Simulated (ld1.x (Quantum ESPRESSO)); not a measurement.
**A TM semilocal potential for iridium, from input to tests**

Aim: build the potential from the settings below, then test how well it stands in for the atom: other configurations, scattering, ghost states and the plane-wave cutoff that it needs.

The numbers are computed with ld1.x (Quantum ESPRESSO) 7.5 (LDA (PZ), scalar-relativistic, spin-unpolarised reference atom).

1 further run of the same task is left out (it didn't finish).

## Step 1: Settings

The settings as typed:

```json
{"element": "iridium (Ir, Z = 77)", "type": "norm-conserving Troullier–Martins (semilocal form)", "frozen core": "[Xe] 4f14", "valence charge": "9", "reference configuration": "5d7 6s1 6p0 (charge +1)", "partial waves": "6s (bound): rc 1.70 bohr; 6p (bound, empty): rc 4.70 bohr; 5d (bound): rc 2.20 bohr", "local potential": "the d channel", "core correction": "Bessel-smoothed model core, default radius (core density twice the valence density)"}
```

The outer shells as boxes (Hund's rule for the drawing; the calculation is spin-unpolarised):

```
[Xe] core
4f [↑↓][↑↓][↑↓][↑↓][↑↓][↑↓][↑↓]
5d [↑↓][↑↓][↑ ][↑ ][↑ ]
6s [↑ ]
6p [  ][  ][  ]
```

An earlier all-electron run gives the scale for the radii.

All-electron outer shells of the reference configuration (LDA (PZ), scalar-relativistic, ld1.x):

```csv
shell,level (eV),outermost node (bohr),outermost maximum (bohr)
4f,-70.91,–,0.39
5p,-63.32,0.54,1.01
5d,-15.59,0.59,1.29
6s,-13.92,1.17,2.32
6p,-7.42,1.38,3.02
```

## Step 2: The generation run

Ir.in

```
 &input
   title='Ir', zed=77., rel=1, dft='PZ', iswitch=3,
   config='[Xe] 4f14 5d7 6s1 6p0',
   nld=3, rlderiv=5.10, eminld=-3.0, emaxld=5.0, deld=0.02
 /
 &inputp
   pseudotype=1, tm=.true., lloc=2,
   nlcc=.true., new_core_ps=.true.,
   file_pseudopw='Ir.pp', file_wfcaegen='ae.wfc', file_wfcncgen='nc.wfc'
 /
3
6S  1  0   1.00   0.00  1.70  1.70  0.0
6P  2  1   0.00   0.00  4.70  4.70  0.0
5D  3  2   7.00   0.00  2.20  2.20  0.0
 &test
   configts(1)='5d7 6s1 6p0'
 /
```

Run with:

```console
ld1.x < Ir.in > Ir.out
```

What the program wrote to Ir.out (without the banner and most projector matrices):

```text
     Program LD1 v.7.5
     --------------------------- All-electron run ----------------------------

     Ir
     scalar relativistic calculation

     atomic number is 77.00
     dft =PZ   lsd =0 sic =0 latt =0  beta=0.20 tr2=1.0E-14
     Exchange-correlation= PZ
                           (   1   1   0   0   0   0   0)
     mesh =1277 r(mesh) = 100.10249 a.u. xmin = -7.00 dx = 0.01250
     1 Ry =  13.60569312 eV, c = 137.03599908

     n l     nl                  e(Ry)          e(Ha)          e(eV)
     1 0     1S 1( 2.00)     -5592.1327     -2796.0664    -76084.8418
     2 0     2S 1( 2.00)      -978.8508      -489.4254    -13317.9436
     2 1     2P 1( 6.00)      -850.7171      -425.3585    -11574.5958
     3 0     3S 1( 2.00)      -229.3876      -114.6938     -3120.9774
     3 1     3P 1( 6.00)      -191.9299       -95.9649     -2611.3388
     4 0     4S 1( 2.00)       -49.3702       -24.6851      -671.7158
     4 1     4P 1( 6.00)       -37.0818       -18.5409      -504.5234
     3 2     3D 1(10.00)      -150.6483       -75.3241     -2049.6741
     5 0     5S 1( 2.00)        -7.8407        -3.9204      -106.6782
     5 1     5P 1( 6.00)        -4.6542        -2.3271       -63.3230
     4 2     4D 1(10.00)       -21.9940       -10.9970      -299.2431
     4 3     4F 1(14.00)        -5.2121        -2.6061       -70.9143
     5 2     5D 1( 7.00)        -1.1455        -0.5727       -15.5850
     6 0     6S 1( 1.00)        -1.0228        -0.5114       -13.9163
     6 1     6P 1( 0.00)        -0.5457        -0.2728        -7.4245

     final scf error:  9.4E-15 reached in  30 iterations

     Etot =  -35634.255176 Ry,  -17817.127588 Ha, -484828.740597 eV

     Ekin =   39617.273725 Ry,   19808.636863 Ha,  539020.468678 eV
     Encl =  -88404.269622 Ry,  -44202.134811 Ha,-1202801.363244 eV
     Eh   =   13824.317878 Ry,    6912.158939 Ha,  188089.426678 eV
     Exc  =    -671.577157 Ry,    -335.788579 Ha,   -9137.272708 eV

     normalization and overlap integrals

     s(1S/1S) =  1.000000  <r> =   0.0174  <r2> =    0.0004  r(max) =   0.0108
     s(2S/2S) =  1.000000  <r> =   0.0736  <r2> =    0.0064  r(max) =   0.0620
     s(2P/2P) =  1.000000  <r> =   0.0663  <r2> =    0.0054  r(max) =   0.0514
     s(3S/3S) =  1.000000  <r> =   0.1906  <r2> =    0.0415  r(max) =   0.1749
     s(3P/3P) =  1.000000  <r> =   0.1914  <r2> =    0.0425  r(max) =   0.1749
     s(4S/4S) =  1.000000  <r> =   0.4236  <r2> =    0.2025  r(max) =   0.3990
     s(4P/4P) =  1.000000  <r> =   0.4508  <r2> =    0.2311  r(max) =   0.4195
     s(3D/3D) =  1.000000  <r> =   0.1733  <r2> =    0.0352  r(max) =   0.1414
     s(5S/5S) =  1.000000  <r> =   0.9768  <r2> =    1.0714  r(max) =   0.8880
     s(5P/5P) =  1.000000  <r> =   1.1329  <r2> =    1.4535  r(max) =   1.0062
     s(4D/4D) =  1.000000  <r> =   0.4787  <r2> =    0.2651  r(max) =   0.4247
     s(4F/4F) =  1.000000  <r> =   0.5352  <r2> =    0.3511  r(max) =   0.3940
     s(5D/5D) =  1.000000  <r> =   1.6720  <r2> =    3.3155  r(max) =   1.2920
     s(6S/6S) =  1.000000  <r> =   2.6858  <r2> =    8.1425  r(max) =   2.3249
     s(6P/6P) =  1.000000  <r> =   3.5705  <r2> =   14.4800  r(max) =   3.0228

     ------------------------ End of All-electron run ------------------------

     --------------------- Generating NC pseudopotential ---------------------

      Generating local pot.: lloc=2, matching radius rcloc =   2.2000

      Computing core charge for nlcc:

       r > 1.20 : true rho core
      Core charge pseudized with two Bessel functions
      Integrated core pseudo-charge :  18.05

      Wfc   6S  rcut= 1.701  Using Troullier-Martins method

      Wfc   6P  rcut= 4.741  Using Troullier-Martins method

     ------------------- End of pseudopotential generation -------------------

     [... the all-electron block is printed once more ...]


     Computing logarithmic derivative in   5.07824
     Computing logarithmic derivative in   5.07824
     Computing the partial wave expansion
     R is outside the sphere for l=    0 j= 0.00
     R is outside the sphere for l=    1 j= 0.00
       no projector for channel:   2

     ---------------------- Testing the pseudopotential ----------------------

     Ir
     scalar relativistic calculation

     atomic number is 77.00   valence charge is  9.00
     dft =PZ   lsd =0 sic =0 latt =0  beta=0.20 tr2=1.0E-14
     mesh =1277 r(mesh) = 100.10249 xmin = -7.00 dx = 0.01250

     n l     nl             e AE (Ry)        e PS (Ry)    De AE-PS (Ry)
     3 2     5D   1( 7.00)       -1.14548       -1.14548        0.00000
     1 0     6S   1( 1.00)       -1.02283       -1.02282       -0.00001
     2 1     6P   1( 0.00)       -0.54569       -0.54569        0.00000

     eps = 6.3E-15  iter = 12

     Etot =  -35634.255176 Ry,  -17817.127588 Ha, -484828.740597 eV
     Etotps =   -77.470834 Ry,     -38.735417 Ha,   -1054.044388 eV

     Ekin =      31.471294 Ry,      15.735647 Ha,     428.188774 eV
     Encl =     -94.510575 Ry,     -47.255288 Ha,   -1285.881886 eV
     Ehrt =      32.319973 Ry,      16.159987 Ha,     439.735641 eV
     Ecxc =     -47.430773 Ry,     -23.715387 Ha,    -645.328545 eV
     (Ecc =     -37.099921 Ry,     -18.549960 Ha,    -504.770135 eV)
     Epseu=       0.679247 Ry,       0.339624 Ha,       9.241628 eV

     ---------------------- End of pseudopotential test ----------------------
```

Wall time 1.7 s (1 thread, shared host). This counts the later configuration tests of the new file too.

All-electron and pseudo partial waves u(r) = r·R(r), from the program's wave files:

```tsv
r (bohr)	6p AE	6p PS	5d AE	5d PS
0.235	0.0375	0.0084	-0.1448	0.0246
0.470	0.0715	0.0330	-0.2750	0.1671
0.705	-0.2023	0.0725	0.2853	0.4265
0.940	-0.2587	0.1246	0.6762	0.6845
1.175	-0.1474	0.1863	0.8280	0.8274
1.410	0.0227	0.2540	0.8340	0.8394
1.645	0.1907	0.3238	0.7704	0.7734
1.880	0.3322	0.3915	0.6805	0.6809
2.115	0.4405	0.4532	0.5858	0.5858
2.350	0.5169	0.5052	0.4962	0.4962
2.585	0.5652	0.5449	0.4157	0.4157
2.820	0.5903	0.5705	0.3454	0.3454
3.055	0.5967	0.5817	0.2853	0.2853
3.290	0.5886	0.5792	0.2344	0.2344
3.525	0.5696	0.5647	0.1918	0.1918
3.760	0.5429	0.5409	0.1563	0.1563
3.995	0.5110	0.5104	0.1270	0.1270
4.230	0.4760	0.4759	0.1029	0.1029
4.465	0.4394	0.4394	0.0831	0.0831
4.700	0.4026	0.4026	0.0670	0.0670
4.935	0.3665	0.3665	0.0539	0.0539
5.170	0.3317	0.3317	0.0433	0.0433
5.405	0.2987	0.2987	0.0347	0.0347
5.640	0.2678	0.2678	0.0278	0.0278
5.875	0.2392	0.2392	0.0222	0.0222
6.110	0.2129	0.2129	0.0177	0.0177
```

## Step 3: Transferability test

Ir.test.in

```
 &input
   title='Ir', zed=77., rel=1, dft='PZ', iswitch=2,
   config='[Xe] 4f14 5d7 6s1 6p0'
 /
 &test
   file_pseudo='Ir.pp', nconf=10,
   configts(1)='5d7 6s1 6p0',
   configts(2)='5d7 6s2 6p0',
   configts(3)='5d7 6s0 6p0',
   configts(4)='5d6 6s0 6p0',
   configts(5)='5d7 6s0 6p1',
   configts(6)='5d7 6s0 6p2',
   configts(7)='5d6 6s2 6p0',
   configts(8)='5d7 6s1 6p1',
   configts(9)='5d7 6s1 6p0', lsdts(9)=1,
   configts(10)='5d7 6s2 6p0', lsdts(10)=1
 /
```

Run with:

```console
ld1.x < Ir.test.in > Ir.test.out
```

Ir.test.out, the pseudopotential blocks:

```text
     ---------------------- Testing the pseudopotential ----------------------

     Ir
     scalar relativistic calculation

     atomic number is 77.00   valence charge is  9.00
     dft =PZ   lsd =0 sic =0 latt =0  beta=0.20 tr2=1.0E-14
     mesh =1277 r(mesh) = 100.10249 xmin = -7.00 dx = 0.01250

     n l     nl             e AE (Ry)        e PS (Ry)    De AE-PS (Ry)
     3 2     5D   1( 7.00)       -1.14548       -1.14548        0.00000
     1 0     6S   1( 1.00)       -1.02283       -1.02282       -0.00001
     2 1     6P   1( 0.00)       -0.54569       -0.54569        0.00000

     eps = 8.8E-15  iter = 14

     Etot =  -35634.255176 Ry,  -17817.127588 Ha, -484828.740597 eV
     Etotps =   -77.470833 Ry,     -38.735416 Ha,   -1054.044376 eV

     Ekin =      31.471295 Ry,      15.735647 Ha,     428.188779 eV
     Encl =     -94.510575 Ry,     -47.255287 Ha,   -1285.881876 eV
     Ehrt =      32.319973 Ry,      16.159987 Ha,     439.735636 eV
     Ecxc =     -47.430773 Ry,     -23.715387 Ha,    -645.328543 eV
     (Ecc =     -37.099921 Ry,     -18.549960 Ha,    -504.770135 eV)
     Epseu=       0.679247 Ry,       0.339624 Ha,       9.241627 eV

     ---------------------- End of pseudopotential test ----------------------

     ---------------------- Testing the pseudopotential ----------------------

     Ir
     [...]
     n l     nl             e AE (Ry)        e PS (Ry)    De AE-PS (Ry)
     3 2     5D   1( 7.00)       -0.54068       -0.54273        0.00206
     1 0     6S   1( 2.00)       -0.48448       -0.48471        0.00023
     2 1     6P   1( 0.00)       -0.09933       -0.09877       -0.00056

     eps = 7.4E-15  iter = 18

     Etot =  -35635.003759 Ry,  -17817.501879 Ha, -484838.925575 eV
     Etotps =   -78.219766 Ry,     -39.109883 Ha,   -1064.234127 eV
     dEtot_ae =      -0.748582 Ry
     dEtot_ps =      -0.748933 Ry,   Delta E=       0.000351 Ry

     [...]
     ---------------------- End of pseudopotential test ----------------------

     ---------------------- Testing the pseudopotential ----------------------

     Ir
     [...]
     n l     nl             e AE (Ry)        e PS (Ry)    De AE-PS (Ry)
     3 2     5D   1( 7.00)       -1.81603       -1.81678        0.00075
     1 0     6S   1( 0.00)       -1.60789       -1.60984        0.00195
     2 1     6P   1( 0.00)       -1.04838       -1.05464        0.00626  !

     eps = 2.9E-16  iter =  9

     Etot =  -35632.943230 Ry,  -17816.471615 Ha, -484810.890654 eV
     Etotps =   -76.157922 Ry,     -38.078961 Ha,   -1036.181313 eV
     dEtot_ae =       1.311947 Ry
     dEtot_ps =       1.312911 Ry,   Delta E=      -0.000964 Ry

     [...]
     ---------------------- End of pseudopotential test ----------------------

     ---------------------- Testing the pseudopotential ----------------------

     Ir
     [...]
     n l     nl             e AE (Ry)        e PS (Ry)    De AE-PS (Ry)
     3 2     5D   1( 6.00)       -2.73329       -2.74639        0.01310  !
     1 0     6S   1( 0.00)       -2.33844       -2.35929        0.02085  !
     2 1     6P   1( 0.00)       -1.67704       -1.70494        0.02790  !

     eps = 8.2E-15  iter =  9

     Etot =  -35630.676362 Ry,  -17815.338181 Ha, -484780.048339 eV
     Etotps =   -73.884435 Ry,     -36.942218 Ha,   -1005.248952 eV
     dEtot_ae =       3.578815 Ry
     dEtot_ps =       3.586398 Ry,   Delta E=      -0.007583 Ry

     [...]
     ---------------------- End of pseudopotential test ----------------------

     ---------------------- Testing the pseudopotential ----------------------

     Ir
     [...]
     n l     nl             e AE (Ry)        e PS (Ry)    De AE-PS (Ry)
     3 2     5D   1( 7.00)       -1.25555       -1.25214       -0.00341
     1 0     6S   1( 0.00)       -1.10256       -1.10010       -0.00246
     2 1     6P   1( 1.00)       -0.61126       -0.61023       -0.00103

     eps = 6.6E-15  iter = 17

     Etot =  -35633.771756 Ry,  -17816.885878 Ha, -484822.163329 eV
     Etotps =   -76.988097 Ry,     -38.494048 Ha,   -1047.476415 eV
     dEtot_ae =       0.483420 Ry
     dEtot_ps =       0.482736 Ry,   Delta E=       0.000684 Ry

     [...]
     ---------------------- End of pseudopotential test ----------------------

     ---------------------- Testing the pseudopotential ----------------------

     Ir
     [...]
     n l     nl             e AE (Ry)        e PS (Ry)    De AE-PS (Ry)
     3 2     5D   1( 7.00)       -0.78066       -0.78018       -0.00047
     1 0     6S   1( 0.00)       -0.65814       -0.65724       -0.00089
     2 1     6P   1( 2.00)       -0.22001       -0.21975       -0.00026

     eps = 6.7E-15  iter = 14

     Etot =  -35634.181250 Ry,  -17817.090625 Ha, -484827.734776 eV
     Etotps =   -77.396870 Ry,     -38.698435 Ha,   -1053.038058 eV
     dEtot_ae =       0.073926 Ry
     dEtot_ps =       0.073963 Ry,   Delta E=      -0.000037 Ry

     [...]
     ---------------------- End of pseudopotential test ----------------------

     ---------------------- Testing the pseudopotential ----------------------

     Ir
     [...]
     n l     nl             e AE (Ry)        e PS (Ry)    De AE-PS (Ry)
     3 2     5D   1( 6.00)       -1.30504       -1.30395       -0.00108
     1 0     6S   1( 2.00)       -1.09892       -1.09657       -0.00236
     2 1     6P   1( 0.00)       -0.59166       -0.59113       -0.00052

     eps = 8.5E-15  iter = 17

     Etot =  -35634.091382 Ry,  -17817.045691 Ha, -484826.512055 eV
     Etotps =   -77.306099 Ry,     -38.653050 Ha,   -1051.803061 eV
     dEtot_ae =       0.163795 Ry
     dEtot_ps =       0.164734 Ry,   Delta E=      -0.000939 Ry

     [...]
     ---------------------- End of pseudopotential test ----------------------

     ---------------------- Testing the pseudopotential ----------------------

     Ir
     [...]
     n l     nl             e AE (Ry)        e PS (Ry)    De AE-PS (Ry)
     3 2     5D   1( 7.00)       -0.67000       -0.67117        0.00117
     1 0     6S   1( 1.00)       -0.58017       -0.58030        0.00013
     2 1     6P   1( 1.00)       -0.16860       -0.16861        0.00001

     eps = 8.3E-15  iter = 17

     Etot =  -35634.606251 Ry,  -17817.303125 Ha, -484833.517204 eV
     Etotps =   -77.821687 Ry,     -38.910844 Ha,   -1058.817998 eV
     dEtot_ae =      -0.351074 Ry
     dEtot_ps =      -0.350855 Ry,   Delta E=      -0.000219 Ry

     [...]
     ---------------------- End of pseudopotential test ----------------------

     ---------------------- Testing the pseudopotential ----------------------

     Ir
     [...]
     n l     nl             e AE (Ry)        e PS (Ry)    De AE-PS (Ry)
     3 2     5D   1( 5.00)       -1.20154       -1.20281        0.00127
     1 0     6S   1( 1.00)       -1.06813       -1.06852        0.00039
     2 1     6P   1( 0.00)       -0.57486       -0.57683        0.00197
     3 2     5D   2( 2.00)       -1.05894       -1.05863       -0.00030
     1 0     6S   2( 0.00)       -0.94994       -0.94987       -0.00007
     2 1     6P   2( 0.00)       -0.49656       -0.49474       -0.00182

     eps = 2.6E-15  iter = 17

     Etot =  -35634.389582 Ry,  -17817.194791 Ha, -484830.569275 eV
     Etotps =   -77.606645 Ry,     -38.803322 Ha,   -1055.892195 eV
     dEtot_ae =      -0.134405 Ry
     dEtot_ps =      -0.135812 Ry,   Delta E=       0.001407 Ry

     [...]
     ---------------------- End of pseudopotential test ----------------------

     ---------------------- Testing the pseudopotential ----------------------

     Ir
     [...]
     n l     nl             e AE (Ry)        e PS (Ry)    De AE-PS (Ry)
     3 2     5D   1( 5.00)       -0.58973       -0.59240        0.00267
     1 0     6S   1( 1.00)       -0.51013       -0.51068        0.00055
     2 1     6P   1( 0.00)       -0.10880       -0.10917        0.00037
     3 2     5D   2( 2.00)       -0.47646       -0.47776        0.00130
     1 0     6S   2( 1.00)       -0.45277       -0.45274       -0.00003
     2 1     6P   2( 0.00)       -0.08893       -0.08764       -0.00129

     eps = 9.0E-15  iter = 24

     Etot =  -35635.088408 Ry,  -17817.544204 Ha, -484840.077293 eV
     Etotps =   -78.305486 Ry,     -39.152743 Ha,   -1065.400415 eV
     dEtot_ae =      -0.833232 Ry
     dEtot_ps =      -0.834653 Ry,   Delta E=       0.001422 Ry

     [...]
     ---------------------- End of pseudopotential test ----------------------
```

Excitation and ionisation energies from 5d7 6s1 6p0, with the error of the potential. Spin-polarised rows fill open shells by Hund's rule and count from the unpolarised reference.

| valence configuration | charge | ΔE all-electron (eV) | error AE − PS (meV) |
| --- | --- | --- | --- |
| 5d7 6s2 6p0 | 0 | -10.185 | +4.8 |
| 5d7 6s0 6p0 | +2 | 17.850 | -13 |
| 5d6 6s0 6p0 | +3 | 48.692 | -103 |
| 5d7 6s0 6p1 | +1 | 6.577 | +9.3 |
| 5d7 6s0 6p2 | 0 | 1.006 | -0.5 |
| 5d6 6s2 6p0 | +1 | 2.229 | -13 |
| 5d7 6s1 6p1 | 0 | -4.777 | -3.0 |
| 5d7 6s1 6p0 (spin-polarised) | +1 | -1.829 | +19 |
| 5d7 6s2 6p0 (spin-polarised) | 0 | -11.337 | +19 |

## Step 4: Does it scatter like the atom?

Taken from the files of the generation run. The phase is arctan(r·u′/u) with u = r·R, unwrapped, with energies in Ry. A pole is an energy at which the radial function vanishes at the test radius. The pseudo phase is shifted by a multiple of π to meet the all-electron one at the reference energy. Levels narrower than the energy grid can be missing from the poles. n/a: a narrow level or a reset projector energy made the automatic matching unsafe. The last column is the largest difference on the grid between −1 and +1 Ry.

```tsv
channel	radius (bohr)	reference (Ry)	poles AE	poles PS	window around the reference with phases within 0.05 rad (Ry)	largest difference near zero (rad)
s	5.08	-1.02	-0.98, 0.87, 3.70	-0.98, 0.16, 1.15, 4.22	below -0.3	3.065
p	5.08	-0.55	-0.38, 1.53, 4.53	-0.38, 1.21, 3.52	below 0.1	0.588
d	5.08	-1.15	0.52, 2.73	0.52, 2.74	n/a	n/a
```

Phases (rad) along the scan:

```tsv
E (Ry)	s AE	s PS	p AE	p PS
-3.00	1.444	1.444	1.446	1.446
-2.52	1.429	1.429	1.432	1.432
-2.04	1.405	1.405	1.412	1.411
-1.56	1.361	1.361	1.377	1.376
-1.08	0.553	0.550	1.292	1.290
-0.60	-1.855	-1.860	-0.562	-0.565
-0.12	-2.680	-3.269	-1.752	-1.767
0.36	-4.511	-5.982	-2.449	-3.037
0.84	-4.706	-7.771	-4.471	-4.583
1.32	-4.809	-7.887	-4.671	-4.740
1.80	-5.007	-7.986	-4.758	-4.881
2.28	-7.159	-8.289	-4.860	-6.400
2.76	-7.713	-10.581	-5.340	-7.709
3.24	-7.807	-10.877	-7.579	-7.818
3.72	-7.856	-10.952	-7.765	-7.876
4.20	-7.899	-10.994	-7.826	-7.940
4.68	-7.958	-11.030	-7.866	-8.124
```

## Step 5: Plane-wave convergence, by spherical Bessel functions

A separate test, outside the generator: the pseudo-atom's Hamiltonian at the reference potential is diagonalised in spherical Bessel functions j_l(qr) that vanish at 20 bohr, with q² up to the cutoff.

All-electron valence levels (Ry): 6s -1.0228, 6p -0.5457, 5d -1.1455. The lowest levels of each channel (Ry) by cutoff; the last column sums, over occupied levels, occupation times the distance from the level at 400 Ry. A positive value at high cutoff is not a bound level.

```tsv
cutoff (Ry)	s #1	p #1	d #1	Σ f·Δε (mRy)
8	-0.9366	-0.5457	-0.5875	3991.8
15	-0.9603	-0.5457	-0.9205	1637.6
30	-1.0188	-0.5457	-1.1378	57.5
40	-1.0194	-0.5457	-1.1453	4.6
45	-1.0195	-0.5457	-1.1454	4.0
70	-1.0213	-0.5457	-1.1455	1.6
80	-1.0219	-0.5457	-1.1455	1.0
100	-1.0221	-0.5457	-1.1455	0.7
400	-1.0228	-0.5457	-1.1455	0.0
```

The sum stays within 10 mRy from 40 Ry and within 1 mRy from 80 Ry. The sum leaves out empty levels, which can need more. Ghost test: no level below the all-electron spectrum of its channel (s, p, d tested).

## Step 6: Outcome

| quantity | value |
| --- | --- |
| cutoffs for 10 and 1 mRy, occupied levels | 40 Ry and 80 Ry |
| bound ghosts | none found |
| largest test error (AE − PS), unpolarised tests | -103 meV, for 5d6 6s0 6p0 |
| largest phase difference near zero energy, channels read | 3.065 rad |

The worst unpolarised test, 5d6 6s0 6p0, is off by 103 meV on 48.7 eV; by total energies transferability rates as fair for so large an energy. That test lies far up in energy; among those under 40 eV, nearer to bonding, the largest error is 13 meV. It counts as of middling hardness, with 40 Ry needed at the looser tolerance. The slowest occupied level is 6s: taken alone it needs 80 Ry to come within 1 mRy, against 40 Ry for 5d. The Bessel-basis test finds no level below the valence levels. Near zero energy the largest phase difference among the channels read is 3.07 rad, in the s channel. A step near π is an extra or missing state, not a misfit of shape. The pseudo curves have a pole with no partner nearby in the atom's: s at 0.16 Ry. At positive energy that is a spurious or a displaced resonance. These are tests on the free atom; a crystal test is still owed.
